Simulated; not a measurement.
# Hf2Br3: one candidate structure

Aim: relax Hf2Br3 from this start, corundum type (R-3c, No. 167), and see where it ends.

Method: DFT PBE, scalar-relativistic, plane waves, PAW.

**1. The system as given**

The structure is trigonal, space group R-3c (No. 167). The conventional cell has a = 6.917 Å, b = 6.917 Å, c = 18.884 Å, α = 90.00°, β = 90.00°, γ = 120.00°. Hf (site symmetry 3) has 6 Br at 2.70 to 2.87 Å as nearest neighbours. Br (site symmetry 2) has 4 Hf at 2.70 to 2.87 Å as nearest neighbours.

Coordinates:

```
Hf Br
1.0
     3.45836    1.99668    6.29473
    -3.45836    1.99668    6.29473
     0.00000   -3.99337    6.29473
Hf Br
4 6
Direct
  0.85218 0.85218 0.85218
  0.64782 0.64782 0.64782
  0.14782 0.14782 0.14782
  0.35218 0.35218 0.35218
  0.05625 0.44375 0.75000
  0.75000 0.05625 0.44375
  0.44375 0.75000 0.05625
  0.94375 0.55625 0.25000
  0.25000 0.94375 0.55625
  0.55625 0.25000 0.94375
```

**2. A first look at the start**

The input, input.yaml:

```yaml
crystal:
  lattice:
    - [3.4583571189, 1.9966834135, 6.2947292999]
    - [-3.4583571189, 1.9966834135, 6.2947292999]
    - [0.0, -3.9933668271, 6.2947292999]
  atoms:
    - { symbol: Hf, position: [0.85218, 0.85218, 0.85218] }
    - { symbol: Hf, position: [0.64782, 0.64782, 0.64782] }
    - { symbol: Hf, position: [0.14782, 0.14782, 0.14782] }
    - { symbol: Hf, position: [0.35218, 0.35218, 0.35218] }
    - { symbol: Br, position: [0.05625, 0.44375, 0.75] }
    - { symbol: Br, position: [0.75, 0.05625, 0.44375] }
    - { symbol: Br, position: [0.44375, 0.75, 0.05625] }
    - { symbol: Br, position: [0.94375, 0.55625, 0.25] }
    - { symbol: Br, position: [0.25, 0.94375, 0.55625] }
    - { symbol: Br, position: [0.55625, 0.25, 0.94375] }
basis:
  ecutwfc: 420
kpoints:
  mp_grid: { grid: [3, 3, 3] }
hamiltonian:
  xc: pbe
scf:
  occupations: { method: gaussian, width: 0.1 }
  lower_state_search: "off"
output:
  forces: true
  stress: true
  eigenvalues: true
```

The run is started by

```bash
dft run input.yaml --threads 1 --pin off --max-ram 2560MiB --backend cpu --events-out ev --progress --plain --runs-dir out
```

The program printed, shortened:

```text
[...]
SCF converged after 9 iterations
Free energy (F): -79584.852552 eV
[...]
E sigma→0 (E₀):  -79584.812816 eV
Entropy (-TS):   -0.079472 eV (-7.947 meV/atom)
Fermi energy:    12.059100 eV
[...]
--- Forces (eV/Å), atoms counted from 1 ---
  atom   1  Hf     0.00000000     0.00000000    -1.38068922
  atom   2  Hf     0.00000000    -0.00000000     1.38068922
  atom   3  Hf    -0.00000000    -0.00000000     1.38068922
  atom   4  Hf    -0.00000000     0.00000000    -1.38068922
  atom   5  Br     0.16968283     0.00000000    -0.00000000
  atom   6  Br    -0.08484141     0.14694964     0.00000000
  atom   7  Br    -0.08484141    -0.14694964    -0.00000000
  atom   8  Br    -0.16968283    -0.00000000     0.00000000
[...]
--- Stress (GPa, compression-positive) ---
       -2.168300      -0.000000       0.000000
       -0.000000      -2.168300      -0.000000
        0.000000      -0.000000      -2.120339
  P = ⅓ Tr σ = -2.1523 GPa (-21.523 kbar)
--- Band table (eV; the first three rows and the last of 6) ---
[...]
```

Wall time 14 s (1 thread of Arm Neoverse V1, shared host); peak memory 0.53 GiB.

Read-out: pressure -2.2 GPa, largest force 1.38 eV/Å, gap on this mesh none (metal). Stress or forces are large, so a loose relaxation on a coarse mesh comes first.

**3. A loose first relaxation**

Edit input.yaml of step 2 so:

```diff
@@ -29 +29,6 @@
   eigenvalues: true
+relax:
+  adjacent_minimum: "off"
+  f_tol: 0.04
+  max_steps: 70
+  cell: { stress_tol: 0.4 }
```

The run is started by

```bash
dft run input.yaml --threads 1 --pin off --max-ram 2560MiB --backend cpu --events-out ev --progress --plain --runs-dir out
```

The program printed:

```text
Warning: RAYON_NUM_THREADS=1 ignored (pool sized by the plan → 1); use --threads N
Engine: dft, aarch64-unknown-linux-gnu
Pseudopotentials: kind: paw
Pseudopotential: Hf, paw, valence charge 26, recommended cutoff 420 eV (normal), Hf.paw
Pseudopotential: Br, paw, valence charge 7, recommended cutoff 420 eV (normal), Br.paw
Functional definition: PBE
  parameter kappa = 0.804
  parameter beta = 0.06672455060314922
  exchange = pbe_x(kappa = kappa, mu = beta*pi^2/3)
  correlation = pbe_c(beta = beta)
Crystal: 10 atoms, lattice volume = 260.800 Å³
Basis set: ecut = 420 eV, 5097 PW (Γ), exchange–correlation on 100×100×100 points (8 copies of the dense FFT grid, shifted against one another)
Bands: 88, of which v1, the nominal top of the filled ones, is band 73 counted from 1 (72 counted from 0)
Symmetry: 12 space group operations
Space group: R-3c (ITA 167), of the structure as read, at distance tolerance 6.4e-5 Å
k-points: 6 of 27
Non-local potential: Hf, projectors of the file, l = 0: 3, l = 1: 2, l = 2: 2, l = 3: 3
Non-local potential: Br, projectors of the file, l = 0: 2, l = 1: 2, l = 2: 2
PAW form: soft (Blöchl's): semilocal exchange-correlation on the pseudo side does not see the compensation charge
PAW one-centre angular grid: Hf, 590 points (default); XC on 64 Gauss nodes
PAW one-centre angular grid: Br, 110 points (default); XC on 64 Gauss nodes
Initial density: superposition of atomic densities (neutral atoms: chi_scale 0, normalization atom), corrected by the library's trained network
Initial wavefunctions: pseudopotential atomic-orbital guess
Functional: x = pbe(κ = 0.804, μ = 0.2195149727645171), c = pbe(β = 0.06672455060314922)
SCF iter   1: F=—  HF=-79584.848743 eV  |F-HF|=—  |Δ(HF+E_count)|=         —  Δρ=4.47e-3  dr2=5.88e-2  ethr=1.77e-3  ⟨swp⟩=6.2  Hψ=1957  notcnv=0
preconditioner: auto → LDOS  [metal: Δε(μ)=0.007 eV  Ē_g=11.868 eV  σ=0.100 eV  W_gap=0.04  n_scr=58 (ndim 8)  ℏωp=24.6 eV  f_vac=0.050  D(μ)=16.08/eV (n_scr^D=168)  β→1.0]
SCF iter   2: F=—  HF=-79584.857222 eV  |F-HF|=—  |Δ(HF+E_count)|=   8.48e-3  Δρ=2.31e-3  dr2=2.40e-2  ethr=4.03e-5  ⟨swp⟩=2.8  Hψ=1087  notcnv=0  defer=34
SCF iter   3: F=—  HF=-79584.852654 eV  |F-HF|=—  |Δ(HF+E_count)|=   4.57e-3  Δρ=7.67e-4  dr2=1.95e-3  ethr=1.65e-5  ⟨swp⟩=2.0  Hψ=963  notcnv=0  defer=34
SCF iter   4: F=—  HF=-79584.852709 eV  |F-HF|=—  |Δ(HF+E_count)|=   5.54e-5  Δρ=2.48e-4  dr2=2.31e-4  ethr=1.33e-6  ⟨swp⟩=2.0  Hψ=912  notcnv=0  defer=34
SCF iter   5: F=—  HF=-79584.852740 eV  |F-HF|=—  |Δ(HF+E_count)|=   3.05e-5  Δρ=8.96e-5  dr2=5.11e-5  ethr=1.58e-7  ⟨swp⟩=2.0  Hψ=913  notcnv=0  defer=34
SCF iter   6: F=—  HF=-79584.852553 eV  |F-HF|=—  |Δ(HF+E_count)|=   1.87e-4  Δρ=4.45e-5  dr2=7.52e-6  ethr=3.50e-8  ⟨swp⟩=2.0  Hψ=810  notcnv=0  defer=33
SCF iter   7: F=—  HF=-79584.852554 eV  |F-HF|=—  |Δ(HF+E_count)|=   1.27e-6  Δρ=3.21e-5  dr2=4.28e-6  ethr=5.15e-9  ⟨swp⟩=2.0  Hψ=935  notcnv=0  defer=33
SCF iter   8: F=—  HF=-79584.852552 eV  |F-HF|=—  |Δ(HF+E_count)|=   2.59e-6  Δρ=1.20e-5  dr2=5.44e-7  ethr=2.93e-9  ⟨swp⟩=2.0  Hψ=938  notcnv=0  defer=33
SCF iter   9: F=-79584.852552 eV  HF=-79584.852552 eV  |F-HF|=3.21e-8  |Δ(HF+E_count)|=   4.19e-8  Δρ=3.45e-6  dr2=5.74e-8  ethr=6.85e-11  ⟨swp⟩=8.3  Hψ=2618  notcnv=0
SCF 1 converged in 9 iterations: F = -79584.852552 eV  dr2 = 5.74e-8
relax step   1: F+E_penalty+E_count = -79584.85255177 eV  Δ(F+E_penalty+E_count) = +0.000e0 eV  max|allowed force component| = 1.381e0 eV/Å  Δτ_max = 0.0000 Å  P = -2.152 GPa  Ω = 260.800 Å³  (9 SCF iters, dr2 threshold 1.00e-7 eV, accepted)
[... from here on, the SCF cycles and remarks between the steps are left out ...]
relax step   2: F+E_penalty+E_count = -79586.16347719 eV  Δ(F+E_penalty+E_count) = -1.311e0 eV  max|allowed force component| = 1.125e0 eV/Å  Δτ_max = 0.1948 Å  P = -0.825 GPa  Ω = 251.693 Å³  energy of the carried Pulay correction = +9.946e-4 eV  (8 SCF iters, dr2 threshold 1.00e-6 eV, accepted)
relax step   3: F+E_penalty+E_count = -79587.16222109 eV  Δ(F+E_penalty+E_count) = -9.987e-1 eV  max|allowed force component| = 1.110e0 eV/Å  Δτ_max = 0.1940 Å  P = +1.498 GPa  Ω = 243.866 Å³  energy of the carried Pulay correction = +1.878e-3 eV  (8 SCF iters, dr2 threshold 1.00e-6 eV, accepted)
relax step   4: F+E_penalty+E_count = -79588.01979830 eV  Δ(F+E_penalty+E_count) = -8.576e-1 eV  max|allowed force component| = 3.051e-1 eV/Å  Δτ_max = 0.1613 Å  P = +0.059 GPa  Ω = 241.832 Å³  energy of the carried Pulay correction = +2.112e-3 eV  (7 SCF iters, dr2 threshold 1.00e-6 eV, accepted)
relax step   5: F+E_penalty+E_count = -79588.28570106 eV  Δ(F+E_penalty+E_count) = -2.659e-1 eV  max|allowed force component| = 2.631e-1 eV/Å  Δτ_max = 0.1116 Å  P = -0.837 GPa  Ω = 238.715 Å³  energy of the carried Pulay correction = +2.475e-3 eV  (7 SCF iters, dr2 threshold 1.00e-6 eV, accepted)
relax step   6: F+E_penalty+E_count = -79588.38917370 eV  Δ(F+E_penalty+E_count) = -1.035e-1 eV  max|allowed force component| = 4.272e-1 eV/Å  Δτ_max = 0.0277 Å  P = -0.916 GPa  Ω = 236.144 Å³  energy of the carried Pulay correction = +2.777e-3 eV  (7 SCF iters, dr2 threshold 1.00e-6 eV, accepted)
relax step   7: F+E_penalty+E_count = -79588.61544920 eV  Δ(F+E_penalty+E_count) = -2.263e-1 eV  max|allowed force component| = 5.152e-1 eV/Å  Δτ_max = 0.0345 Å  P = +0.475 GPa  Ω = 229.296 Å³  energy of the carried Pulay correction = +3.598e-3 eV  (8 SCF iters, dr2 threshold 1.00e-6 eV, accepted)
relax step   8: F+E_penalty+E_count = -79588.87433677 eV  Δ(F+E_penalty+E_count) = -2.589e-1 eV  max|allowed force component| = 3.216e-1 eV/Å  Δτ_max = 0.1031 Å  P = +1.222 GPa  Ω = 228.360 Å³  energy of the carried Pulay correction = +3.713e-3 eV  (7 SCF iters, dr2 threshold 1.00e-6 eV, accepted)
relax step   9: F+E_penalty+E_count = -79588.87322020 eV  Δ(F+E_penalty+E_count) = +1.117e-3 eV  max|allowed force component| = 3.568e-1 eV/Å  Δτ_max = 0.1136 Å  P = -0.360 GPa  Ω = 236.342 Å³  energy of the carried Pulay correction = +2.754e-3 eV  (8 SCF iters, dr2 threshold 1.00e-6 eV, rejected (line search))
relax step  10: F+E_penalty+E_count = -79588.93259426 eV  Δ(F+E_penalty+E_count) = -5.826e-2 eV  max|allowed force component| = 5.209e-2 eV/Å  Δτ_max = 0.0511 Å  P = -0.057 GPa  Ω = 233.321 Å³  energy of the carried Pulay correction = +3.113e-3 eV  (9 SCF iters, accepted)
relax step  11: F+E_penalty+E_count = -79588.93323803 eV  Δ(F+E_penalty+E_count) = -6.438e-4 eV  max|allowed force component| = 1.165e-2 eV/Å  Δτ_max = 0.0065 Å  P = -0.005 GPa  Ω = 233.254 Å³  energy of the carried Pulay correction = +3.121e-3 eV  (6 SCF iters, dr2 threshold 1.70e-7 eV, accepted)
relax step  12: F+E_penalty+E_count = -79588.96410390 eV  Δ(F+E_penalty+E_count) = -3.087e-2 eV  max|allowed force component| = 1.437e-2 eV/Å  Δτ_max = 0.0000 Å  P = +0.232 GPa  Ω = 233.254 Å³  stress off target by 6.42e-1 GPa  SCF on the basis re-selected at this cell (its energy is not comparable with the rows above)  (6 SCF iters)
relax step  13: F+E_penalty+E_count = -79588.96748616 eV  Δ(F+E_penalty+E_count) = -3.382e-3 eV  max|allowed force component| = 1.192e-3 eV/Å  Δτ_max = 0.0035 Å  P = +0.048 GPa  Ω = 233.952 Å³  energy of the carried Pulay correction = -7.754e-5 eV  (5 SCF iters, dr2 threshold 1.00e-6 eV, accepted)
relax step  14: F+E_penalty+E_count = -79588.96757044 eV  Δ(F+E_penalty+E_count) = -8.428e-5 eV  max|allowed force component| = 9.342e-4 eV/Å  Δτ_max = 0.0000 Å  P = +0.048 GPa  Ω = 233.952 Å³  stress off target by 1.45e-1 GPa  SCF on the basis re-selected at this cell (its energy is not comparable with the rows above)  (5 SCF iters)
basis re-selected at this cell: Δ(F+E_penalty+E_count) = -8.428e-5 eV, ΔP = +0.000 GPa vs the last step (what re-selecting the basis moved, of the pressure what is left beyond the Pulay correction that the steps carried, after the strain that the cell walked since its last selection, with what the two solves' SCF thresholds leave and, on support functions, any second-order correction that the steps lacked; it is no measure of the basis error at this ecutwfc). This SCF's stress stands 1.45e-1 GPa from its target on what of the cell is left free (relax.cell.stress_tol is 4.00e-1 GPa) and its largest allowed force component is 9.34e-4 eV/Å (relax.f_tol is 4.00e-2 eV/Å): within both
SCF converged after 5 iterations
Free energy (F): -79588.967570 eV
Harris-Foulkes:  -79588.967570 eV  (|F-HF|=5.82e-11)
Internal energy: -79588.946561 eV  (E = F + TS)
E sigma→0 (E₀):  -79588.957066 eV
Entropy (-TS):   -0.021009 eV (-2.101 meV/atom)
Fermi energy:    12.998261 eV
--- Per-component energies (eV) ---
  E_band       = -514.975791
  E_kinetic    = 2500.611800
  E_local      = -28773.614161  (includes V_loc(G=0)·N_el)
  E_nonlocal   = -4560.033374
  E_hartree    = 13181.002509
  E_xc         = -2784.835441
  E_vxc        = -1685.332532  (∫ρ·V_xc dr)
  E_paw        = -41182.854315  (= ΣΔE_a)
  E_vpaw       = 5641.386291  (= ΣTr[D̂ρ^β])
  E_aug_tail   = -0.000006  (compensation charges beyond the density's cutoff)
  E_ewald      = -17969.223572
  E_smearing   = -0.021009  (= −TS)
  E_closure    = 0.000000  (closes the sum)
  Σ components = -79588.967570   (vs F -79588.967570, Δ=0.00e0)
--- Forces (eV/Å), atoms counted from 1 ---
  atom   1  Hf     0.00000000     0.00000000    -0.00093422
  atom   2  Hf     0.00000000    -0.00000000     0.00093422
  atom   3  Hf    -0.00000000    -0.00000000     0.00093422
  atom   4  Hf    -0.00000000     0.00000000    -0.00093422
  atom   5  Br     0.00019998     0.00000000    -0.00000000
  atom   6  Br    -0.00009999     0.00017319     0.00000000
  atom   7  Br    -0.00009999    -0.00017319    -0.00000000
  atom   8  Br    -0.00019998     0.00000000     0.00000000
  atom   9  Br     0.00009999    -0.00017319    -0.00000000
  atom  10  Br     0.00009999     0.00017319     0.00000000
  max |Σ_I F_I| component: 2.08e-17 eV/Å
--- Stress (GPa, compression-positive) ---
       -0.000655       0.000000      -0.000000
        0.000000      -0.000655      -0.000000
       -0.000000      -0.000000       0.144664
  P = ⅓ Tr σ = 0.0478 GPa (0.478 kbar)
--- Band table (eV; the first three rows and the last of 6) ---
  k-point 0: bands = ["-49.8618", "-49.8605", "-49.8517", "-49.8505", "-18.8058", "-18.7451", "-18.7281", "-18.6918", "-18.5481", "-18.5481", "-18.5353", "-18.5353", "-18.4069", "-18.4069", "-18.4023", "-18.4023", "-5.3629", "-4.8501", "-4.2724", "-4.2724", "-4.1559", "-4.1559", "0.1285", "0.1291", "0.1291", "0.1296", "0.1296", "0.1355", "0.1424", "0.1450", "0.1450", "0.1477", "0.1477", "0.1481", "0.1549", "0.1549", "0.1552", "0.1552", "0.1581", "0.1581", "0.1658", "0.1658", "0.1951", "0.1962", "0.2055", "0.2073", "0.2199", "0.2199", "0.2240", "0.2250", "4.5365", "5.4710", "5.7637", "5.7637", "6.2339", "6.2339", "6.2695", "6.4565", "6.4971", "6.7735", "6.7735", "7.0893", "7.0893", "7.5770", "9.0568", "9.0568", "9.5453", "9.5453", "10.8817", "12.7476", "12.7476", "12.9723", "12.9723", "13.6902", "13.6902", "13.7768", "14.1945", "14.3059", "14.3059", "15.1521", "15.3546", "15.3546", "15.6462", "15.6751", "15.6751", "16.4559", "16.6854", "16.7317"]
[... 3 lines left out ...]
--- Relaxed structure (12 steps of the walk, 11 accepted, 2 SCFs on fresh bases) ---
  F+E_penalty+E_count = -79588.96757044 eV   max|allowed force component| = 9.342e-4 eV/Å   (the final SCF, on the basis selected at the relaxed cell)
  cell:  # Å, volume = 233.9522 Å³
    - [2.976516412430748, 1.7184925519440486, 7.622895726817034]
    - [-2.976516412430748, 1.7184925519440486, 7.622895726817034]
    - [1.976155487499478e-33, -3.4369851039486465, 7.622895726803383]
  atoms:
    - { symbol: Hf, position: [0.8311041832688157, 0.8311041832688157, 0.8311041832688156] }
    - { symbol: Hf, position: [0.6688958167311844, 0.6688958167311844, 0.6688958167311844] }
    - { symbol: Hf, position: [0.16889581673118445, 0.16889581673118445, 0.1688958167311844] }
    - { symbol: Hf, position: [0.3311041832688157, 0.3311041832688157, 0.3311041832688157] }
    - { symbol: Br, position: [0.09085621355514456, 0.4091437864448556, 0.75] }
    - { symbol: Br, position: [0.75, 0.09085621355514456, 0.40914378644485566] }
    - { symbol: Br, position: [0.4091437864448555, 0.75, 0.09085621355514445] }
    - { symbol: Br, position: [0.9091437864448555, 0.5908562135551444, 0.25] }
    - { symbol: Br, position: [0.25000000000000033, 0.9091437864448558, 0.5908562135551446] }
    - { symbol: Br, position: [0.5908562135551443, 0.24999999999999994, 0.9091437864448554] }
```

It took 3.7 min on 1 thread of Arm Neoverse V1, shared host; peak memory 0.62 GiB.

Step by step:

| step | energy from step 1 (eV/cell) | largest force component (eV/Å) | pressure (GPa) | volume (Å³) |
| --- | --- | --- | --- | --- |
| 1 | 0.0000 | 1.3807 | -2.15 | 260.80 |
| 2 | -1.3109 | 1.1248 | -0.83 | 251.69 |
| 3 | -2.3097 | 1.1099 | 1.50 | 243.87 |
| 4 | -3.1672 | 0.3051 | 0.06 | 241.83 |
| 5 | -3.4331 | 0.2631 | -0.84 | 238.71 |
| 6 | -3.5366 | 0.4272 | -0.92 | 236.14 |
| 7 | -3.7629 | 0.5152 | 0.48 | 229.30 |
| 8 | -4.0218 | 0.3216 | 1.22 | 228.36 |
| 9 | -4.0207 | 0.3568 | -0.36 | 236.34 |
| 10 | -4.0800 | 0.0521 | -0.06 | 233.32 |
| 11 | -4.0807 | 0.0117 | 0.00 | 233.25 |
| 12 | -4.1116 | 0.0144 | 0.23 | 233.25 |
| 13 | -4.1149 | 0.0012 | 0.05 | 233.95 |
| 14 | -4.1150 | 0.0009 | 0.05 | 233.95 |

Step 1 is the start. Steps 12, 14 each repeat the geometry before them on a plane-wave basis chosen anew, so the energy can jump there without any move. Step 9 was tried and not accepted.

Lengths and angles in the start's conventional setting:

|  | before | after | change |
| --- | --- | --- | --- |
| a (Å) | 6.917 | 5.953 | -13.9 % |
| b (Å) | 6.917 | 5.953 | -13.9 % |
| c (Å) | 18.884 | 22.869 | +21.1 % |
| volume (Å³/atom) | 26.08 | 23.40 | -10.3 % |
| shortest distance (Å) | 2.695 | 2.749 | +2.0 % |
| space group (0.01 Å) | R-3c | R-3c | same |

Forces and stress were held to the start's 12 operations: a distortion of lower symmetry was not tested.

(Continued in part 2 of 3.)
